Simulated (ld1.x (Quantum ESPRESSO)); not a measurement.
# Pseudopotential generation for sulfur: TM, PBEsol

Do these settings give a usable potential? It is generated, then checked for transferability, scattering, ghosts and hardness.

The numbers are computed with ld1.x (Quantum ESPRESSO) 7.5 (PBEsol, scalar-relativistic, spin-unpolarised reference atom).

### 1 Starting point

The settings as typed:

* element: sulfur (S, Z = 16)
* type: norm-conserving Troullier–Martins (Kleinman–Bylander form)
* frozen core: [Ne]
* valence charge: 6
* reference configuration: 3s2 3p4
* partial waves: 3p (bound): rc 1.15 bohr; 3d channel at 0.3 Ry: rc 1.25 bohr; 3s (bound): rc 1.55 bohr
* local potential: the s channel
* core correction: not asked for

The outer shells as boxes (Hund's rule for the drawing; the calculation is spin-unpolarised):

```
[Ne] core
3s [↑↓]
3p [↑↓][↑ ][↑ ]
```

The nodes and maxima of the atom's own shells, from an earlier all-electron run, set the scale for the radii.

All-electron outer shells of the reference configuration (PBEsol, scalar-relativistic, ld1.x):

```json
{"shell": "2s", "level (eV)": "-211.24", "outermost node (bohr)": "0.13", "outermost maximum (bohr)": "0.39"}
{"shell": "2p", "level (eV)": "-156.32", "outermost node (bohr)": "–", "outermost maximum (bohr)": "0.33"}
{"shell": "3s", "level (eV)": "-17.19", "outermost node (bohr)": "0.60", "outermost maximum (bohr)": "1.40"}
{"shell": "3p", "level (eV)": "-6.98", "outermost node (bohr)": "0.58", "outermost maximum (bohr)": "1.61"}
```

### 2 Generating the potential

The input, S.in:

```
 &input
   title='S', zed=16., rel=1, dft='PBESOL', iswitch=3,
   config='[Ne] 3s2 3p4 3d-2',
   nld=3, rlderiv=1.70, eminld=-3.0, emaxld=5.0, deld=0.02
 /
 &inputp
   pseudotype=2, tm=.true., lloc=0,
   nlcc=.false.,
   file_pseudopw='S.UPF', file_wfcaegen='ae.wfc', file_wfcncgen='nc.wfc', file_beta='beta', file_chi='chi'
 /
3
3P  2  1   4.00   0.00  1.15  1.15  0.0
3D  3  2  -2.00   0.30  1.25  1.25  0.0
3S  1  0   2.00   0.00  1.55  1.55  0.0
 &test
   configts(1)='3s2 3p4'
 /
```

Run with:

```console
$ ld1.x < S.in > S.out
```

The output, S.out (without the banner and most projector matrices):

```text
     Program LD1 v.7.5
     --------------------------- All-electron run ----------------------------

     S
     scalar relativistic calculation

     atomic number is 16.00
     dft =PBESOL   lsd =0 sic =0 latt =0  beta=0.20 tr2=1.0E-14
     Exchange-correlation= PBESOL
                           (   1   4  10   8   0   0   0)
     mesh =1151 r(mesh) =  99.72449 a.u. xmin = -7.00 dx = 0.01250
     1 Ry =  13.60569312 eV, c = 137.03599908

     n l     nl                  e(Ry)          e(Ha)          e(eV)
     1 0     1S 1( 2.00)      -176.5249       -88.2625     -2401.7438
     2 0     2S 1( 2.00)       -15.5260        -7.7630      -211.2416
     2 1     2P 1( 6.00)       -11.4892        -5.7446      -156.3181
     3 0     3S 1( 2.00)        -1.2637        -0.6319       -17.1941
     3 1     3P 1( 4.00)        -0.5129        -0.2564        -6.9783

     final scf error:  7.7E-15 reached in  23 iterations

     Etot =    -796.812305 Ry,    -398.406152 Ha,  -10841.183695 eV

     Ekin =     799.688449 Ry,     399.844224 Ha,   10880.315627 eV
     Encl =   -1901.229872 Ry,    -950.614936 Ha,  -25867.550195 eV
     Eh   =     354.340508 Ry,     177.170254 Ha,    4821.048206 eV
     Exc  =     -49.611389 Ry,     -24.805694 Ha,    -674.997333 eV

     normalization and overlap integrals

     s(1S/1S) =  1.000000  <r> =   0.0970  <r2> =    0.0127  r(max) =   0.0633
     s(2S/2S) =  1.000000  <r> =   0.4797  <r2> =    0.2739  r(max) =   0.3877
     s(2P/2P) =  1.000000  <r> =   0.4429  <r2> =    0.2454  r(max) =   0.3254
     s(3S/3S) =  1.000000  <r> =   1.6958  <r2> =    3.3492  r(max) =   1.4048
     s(3P/3P) =  1.000000  <r> =   2.0704  <r2> =    5.1661  r(max) =   1.6119

     ------------------------ End of All-electron run ------------------------

     --------------------- Generating NC pseudopotential ---------------------

      Generating local pot.: lloc=0, matching radius rcloc =   1.5500

      Wfc   3P  rcut= 1.136  Using Troullier-Martins method

      Wfc   3D  rcut= 1.255  Using Troullier-Martins method

     ------------------- End of pseudopotential generation -------------------

     [... the all-electron block is printed once more ...]


     Computing logarithmic derivative in   1.70520
     Computing logarithmic derivative in   1.70520
     Computing the partial wave expansion
       no projector for channel:   0
     R is outside the sphere for l=    1 j= 0.00
     R is outside the sphere for l=    2 j= 0.00

     ---------------------- Testing the pseudopotential ----------------------

     S
     scalar relativistic calculation

     atomic number is 16.00   valence charge is  6.00
     dft =PBESOL   lsd =0 sic =0 latt =0  beta=0.20 tr2=1.0E-14
     mesh =1151 r(mesh) =  99.72449 xmin = -7.00 dx = 0.01250

     n l     nl             e AE (Ry)        e PS (Ry)    De AE-PS (Ry)
     1 0     3S   1( 2.00)       -1.26374       -1.26375        0.00001
     2 1     3P   1( 4.00)       -0.51289       -0.51287       -0.00002

     eps = 5.6E-15  iter = 64

     Etot =    -796.812305 Ry,    -398.406152 Ha,  -10841.183695 eV
     Etotps =   -20.127829 Ry,     -10.063915 Ha,    -273.853065 eV

     Ekin =       7.431184 Ry,       3.715592 Ha,     101.106406 eV
     Encl =     -39.132856 Ry,     -19.566428 Ha,    -532.429635 eV
     Ehrt =      16.781001 Ry,       8.390500 Ha,     228.317149 eV
     Ecxc =      -4.087965 Ry,      -2.043982 Ha,     -55.619592 eV
     Epseu=      -1.119193 Ry,      -0.559596 Ha,     -15.227393 eV

     ---------------------- End of pseudopotential test ----------------------
```

Run time: 2.7 s. Hardware: 1 thread of Neoverse-V1, shared host. This counts the later configuration tests of the new file too.

All-electron and pseudo partial waves u(r) = r·R(r), from the program's wave files:

| r (bohr) | 3s AE | 3s PS |
| --- | --- | --- |
| 0.078 | 0.1758 | 0.0292 |
| 0.155 | -0.0978 | 0.0590 |
| 0.232 | -0.3202 | 0.0909 |
| 0.310 | -0.4063 | 0.1263 |
| 0.388 | -0.3742 | 0.1660 |
| 0.465 | -0.2677 | 0.2105 |
| 0.542 | -0.1220 | 0.2612 |
| 0.620 | 0.0398 | 0.3193 |
| 0.698 | 0.1987 | 0.3841 |
| 0.775 | 0.3428 | 0.4536 |
| 0.852 | 0.4691 | 0.5264 |
| 0.930 | 0.5768 | 0.6001 |
| 1.008 | 0.6641 | 0.6695 |
| 1.085 | 0.7311 | 0.7294 |
| 1.162 | 0.7804 | 0.7776 |
| 1.240 | 0.8141 | 0.8123 |
| 1.318 | 0.8334 | 0.8328 |
| 1.395 | 0.8406 | 0.8405 |
| 1.472 | 0.8380 | 0.8380 |
| 1.550 | 0.8270 | 0.8270 |
| 1.628 | 0.8094 | 0.8094 |
| 1.705 | 0.7868 | 0.7868 |
| 1.782 | 0.7604 | 0.7604 |
| 1.860 | 0.7307 | 0.7307 |
| 1.938 | 0.6991 | 0.6991 |
| 2.015 | 0.6666 | 0.6666 |

### 3 Transferability test

The input, S.test.in:

```
 &input
   title='S', zed=16., rel=1, dft='PBESOL', iswitch=2,
   config='[Ne] 3s2 3p4 3d-2'
 /
 &test
   file_pseudo='S.UPF', nconf=8,
   configts(1)='3s2 3p4',
   configts(2)='3s2 3p3',
   configts(3)='3s2 3p2',
   configts(4)='3s2 3p1',
   configts(5)='3s1 3p4',
   configts(6)='3s2 3p3.5',
   configts(7)='3s2 3p4.3',
   configts(8)='3s1 3p5'
 /
```

Run with:

```console
$ ld1.x < S.test.in > S.test.out
```

S.test.out, the pseudopotential blocks, each with the warnings that came before it:

```text
     Warning: convergence not achieved
     ---------------------- Testing the pseudopotential ----------------------

     S
     scalar relativistic calculation

     atomic number is 16.00   valence charge is  6.00
     dft =PBESOL   lsd =0 sic =0 latt =0  beta=0.20 tr2=1.0E-14
     mesh =1151 r(mesh) =  99.72449 xmin = -7.00 dx = 0.01250

     n l     nl             e AE (Ry)        e PS (Ry)    De AE-PS (Ry)
     1 0     3S   1( 2.00)       -1.26374       -1.26375        0.00001
     2 1     3P   1( 4.00)       -0.51289       -0.51287       -0.00002

     eps = 1.5E-13  iter =201

     Etot =    -796.812305 Ry,    -398.406152 Ha,  -10841.183695 eV
     Etotps =   -20.127829 Ry,     -10.063915 Ha,    -273.853065 eV

     Ekin =       7.431184 Ry,       3.715592 Ha,     101.106406 eV
     Encl =     -39.132856 Ry,     -19.566428 Ha,    -532.429635 eV
     Ehrt =      16.781001 Ry,       8.390500 Ha,     228.317149 eV
     Ecxc =      -4.087965 Ry,      -2.043982 Ha,     -55.619592 eV
     Epseu=      -1.119193 Ry,      -0.559596 Ha,     -15.227393 eV

     ---------------------- End of pseudopotential test ----------------------

     ---------------------- Testing the pseudopotential ----------------------

     S
     [...]
     n l     nl             e AE (Ry)        e PS (Ry)    De AE-PS (Ry)
     1 0     3S   1( 2.00)       -2.02549       -2.02445       -0.00104
     2 1     3P   1( 3.00)       -1.23152       -1.23076       -0.00077

     eps = 4.6E-15  iter =147

     Etot =    -795.949928 Ry,    -397.974964 Ha,  -10829.450459 eV
     Etotps =   -19.265708 Ry,      -9.632854 Ha,    -262.123308 eV
     dEtot_ae =       0.862377 Ry
     dEtot_ps =       0.862121 Ry,   Delta E=       0.000256 Ry

     [...]
     ---------------------- End of pseudopotential test ----------------------

     Warning: convergence not achieved
     ---------------------- Testing the pseudopotential ----------------------

     S
     [...]
     n l     nl             e AE (Ry)        e PS (Ry)    De AE-PS (Ry)
     1 0     3S   1( 2.00)       -2.88994       -2.88660       -0.00334
     2 1     3P   1( 2.00)       -2.05324       -2.05063       -0.00261

     eps = 2.3E-14  iter =201

     Etot =    -794.315237 Ry,    -397.157619 Ha,  -10807.209364 eV
     Etotps =   -17.632490 Ry,      -8.816245 Ha,    -239.902245 eV
     dEtot_ae =       2.497067 Ry
     dEtot_ps =       2.495339 Ry,   Delta E=       0.001728 Ry

     [...]
     ---------------------- End of pseudopotential test ----------------------

     ---------------------- Testing the pseudopotential ----------------------

     S
     [...]
     n l     nl             e AE (Ry)        e PS (Ry)    De AE-PS (Ry)
     1 0     3S   1( 2.00)       -3.83436       -3.82721       -0.00715  !
     2 1     3P   1( 1.00)       -2.95719       -2.95130       -0.00589  !

     eps = 8.7E-15  iter = 95

     Etot =    -791.816308 Ry,    -395.908154 Ha,  -10773.209701 eV
     Etotps =   -15.137521 Ry,      -7.568760 Ha,    -205.956462 eV
     dEtot_ae =       4.995996 Ry
     dEtot_ps =       4.990308 Ry,   Delta E=       0.005688 Ry

     [...]
     ---------------------- End of pseudopotential test ----------------------

     Warning: convergence not achieved
     ---------------------- Testing the pseudopotential ----------------------

     S
     [...]
     n l     nl             e AE (Ry)        e PS (Ry)    De AE-PS (Ry)
     1 0     3S   1( 1.00)       -2.07407       -2.07216       -0.00191
     2 1     3P   1( 4.00)       -1.27364       -1.27243       -0.00121

     eps = 8.6E-13  iter =201

     Etot =    -795.152700 Ry,    -397.576350 Ha,  -10818.603624 eV
     Etotps =   -18.468968 Ry,      -9.234484 Ha,    -251.283115 eV
     dEtot_ae =       1.659605 Ry
     dEtot_ps =       1.658861 Ry,   Delta E=       0.000744 Ry

     [...]
     ---------------------- End of pseudopotential test ----------------------

     ---------------------- Testing the pseudopotential ----------------------

     S
     [...]
     n l     nl             e AE (Ry)        e PS (Ry)    De AE-PS (Ry)
     1 0     3S   1( 2.00)       -1.62982       -1.62944       -0.00038
     2 1     3P   1( 3.50)       -0.85756       -0.85728       -0.00028

     eps = 9.4E-15  iter =123

     Etot =    -796.471035 Ry,    -398.235518 Ha,  -10836.540485 eV
     Etotps =   -19.786601 Ry,      -9.893301 Ha,    -269.210424 eV
     dEtot_ae =       0.341270 Ry
     dEtot_ps =       0.341228 Ry,   Delta E=       0.000042 Ry

     [...]
     ---------------------- End of pseudopotential test ----------------------

     ---------------------- Testing the pseudopotential ----------------------

     S
     [...]
     n l     nl             e AE (Ry)        e PS (Ry)    De AE-PS (Ry)
     1 0     3S   1( 2.00)       -1.06098       -1.06112        0.00014
     2 1     3P   1( 4.30)       -0.32252       -0.32258        0.00006

     eps = 9.8E-15  iter = 60

     Etot =    -796.937269 Ry,    -398.468634 Ha,  -10842.883919 eV
     Etotps =   -20.252811 Ry,     -10.126405 Ha,    -275.553529 eV
     dEtot_ae =      -0.124964 Ry
     dEtot_ps =      -0.124982 Ry,   Delta E=       0.000018 Ry

     [...]
     ---------------------- End of pseudopotential test ----------------------

     Warning: convergence not achieved
     ---------------------- Testing the pseudopotential ----------------------

     S
     [...]
     n l     nl             e AE (Ry)        e PS (Ry)    De AE-PS (Ry)
     1 0     3S   1( 1.00)       -1.31351       -1.31291       -0.00060
     2 1     3P   1( 5.00)       -0.55342       -0.55315       -0.00026

     eps = 3.2E-13  iter =201

     Etot =    -796.056770 Ry,    -398.028385 Ha,  -10830.904127 eV
     Etotps =   -19.372437 Ry,      -9.686218 Ha,    -263.575429 eV
     dEtot_ae =       0.755534 Ry
     dEtot_ps =       0.755392 Ry,   Delta E=       0.000142 Ry

     [...]
     ---------------------- End of pseudopotential test ----------------------
```

Excitation and ionisation energies from 3s2 3p4, with the error of the potential. A star marks tests that logged a warning.

```csv
valence configuration,charge,ΔE all-electron (eV),error AE − PS (meV)
3s2 3p3,+1,11.733,+3.5
3s2 3p2 *,+2,33.974,+24
3s2 3p1,+3,67.974,+77
3s1 3p4 *,+1,22.580,+10
3s2 3p3.5,+0.5,4.643,+0.6
3s2 3p4.3,-0.3,-1.700,+0.2
3s1 3p5 *,0,10.280,+1.9
```

### 4 Does it scatter like the atom?

Taken from the files of the generation run. The phase is arctan(r·u′/u) with u = r·R, unwrapped, with energies in Ry. A pole is an energy at which the radial function vanishes at the test radius. The pseudo phase is shifted by a multiple of π to meet the all-electron one at the reference energy. Levels narrower than the energy grid can be missing from the poles. The last column is the largest difference on the grid between −1 and +1 Ry.

```tsv
channel	radius (bohr)	reference (Ry)	poles AE	poles PS	window around the reference with phases within 0.05 rad (Ry)	largest difference near zero (rad)
s	1.71	-1.26	2.23	2.08	the whole range	0.006
p	1.71	-0.51	3.41	3.12	below 4.9	0.007
d	1.71	0.30	4.27	4.37	the whole range	0.001
```

Phases (rad) along the scan:

| E (Ry) | p AE | p PS | s AE | s PS |
| --- | --- | --- | --- | --- |
| -3.00 | 1.110 | 1.106 | 0.894 | 0.890 |
| -2.52 | 1.037 | 1.034 | 0.687 | 0.683 |
| -2.04 | 0.930 | 0.926 | 0.317 | 0.314 |
| -1.56 | 0.756 | 0.752 | -0.250 | -0.250 |
| -1.08 | 0.453 | 0.451 | -0.769 | -0.769 |
| -0.60 | -0.046 | -0.046 | -1.081 | -1.083 |
| -0.12 | -0.602 | -0.603 | -1.258 | -1.261 |
| 0.36 | -0.978 | -0.983 | -1.368 | -1.373 |
| 0.84 | -1.194 | -1.201 | -1.442 | -1.448 |
| 1.32 | -1.325 | -1.334 | -1.497 | -1.504 |
| 1.80 | -1.411 | -1.423 | -1.539 | -1.549 |
| 2.28 | -1.473 | -1.488 | -1.574 | -1.586 |
| 2.76 | -1.520 | -1.538 | -1.604 | -1.619 |
| 3.24 | -1.559 | -1.581 | -1.631 | -1.650 |
| 3.72 | -1.592 | -1.619 | -1.656 | -1.680 |
| 4.20 | -1.621 | -1.655 | -1.681 | -1.712 |
| 4.68 | -1.649 | -1.692 | -1.706 | -1.747 |

### 5 Cutoff and ghost test in a Bessel basis

This step uses the generator's waves and projectors in a separate script. Basis: spherical Bessel functions vanishing at 20 bohr, q² up to the cutoff; potential fixed at the reference.

All-electron valence levels (Ry): 3p -0.5129, 3s -1.2637. The lowest levels of each channel (Ry) by cutoff; the last column sums, over occupied levels, occupation times the distance from the level at 400 Ry. A positive value at high cutoff is not a bound level.

| cutoff (Ry) | p #1 | d #1 | s #1 | f #1 | Σ f·Δε (mRy) |
| --- | --- | --- | --- | --- | --- |
| 8 | -0.4636 | 0.0714 | -1.1308 | 0.1175 | 463.2 |
| 15 | -0.4741 | 0.0713 | -1.2315 | 0.1175 | 219.7 |
| 21 | -0.4744 | 0.0712 | -1.2565 | 0.1175 | 168.3 |
| 35 | -0.4764 | 0.0712 | -1.2588 | 0.1175 | 155.9 |
| 45 | -0.4843 | 0.0711 | -1.2617 | 0.1175 | 118.6 |
| 60 | -0.4988 | 0.0711 | -1.2635 | 0.1175 | 56.7 |
| 80 | -0.5108 | 0.0711 | -1.2636 | 0.1175 | 8.6 |
| 110 | -0.5123 | 0.0711 | -1.2637 | 0.1175 | 2.4 |
| 140 | -0.5126 | 0.0711 | -1.2638 | 0.1175 | 1.0 |
| 160 | -0.5128 | 0.0711 | -1.2638 | 0.1175 | 0.4 |
| 200 | -0.5128 | 0.0711 | -1.2638 | 0.1175 | 0.3 |
| 400 | -0.5129 | 0.0711 | -1.2638 | 0.1175 | 0.0 |

The sum stays within 10 mRy from 80 Ry and within 1 mRy from 160 Ry. The sum leaves out empty levels, which can need more. Ghost test: no level below the all-electron spectrum of its channel (p, d, s, f tested).

### 6 Summary of results

| quantity | value |
| --- | --- |
| cutoffs for 10 and 1 mRy, occupied levels | 80 Ry and 160 Ry |
| bound ghosts | none found |
| largest test error (AE − PS) | +77 meV, for 3s2 3p1 |
| largest phase difference near zero energy, channels read | 0.007 rad |

In words: By total energies transferability is fair: the largest error is 77 meV on 68.0 eV, for 3s2 3p1. That test lies far up in energy; among those under 40 eV, nearer to bonding, the largest error is 24 meV. The potential is hard: the looser tolerance needs 80 Ry. The slowest occupied level is 3p: taken alone it needs 90 Ry to come within 1 mRy, against 50 Ry for 3s. It is free of bound ghosts as far as tested. Near zero energy the phases of the channels with partial waves agree within 0.007 rad. All of this concerns the isolated atom, not yet a solid.
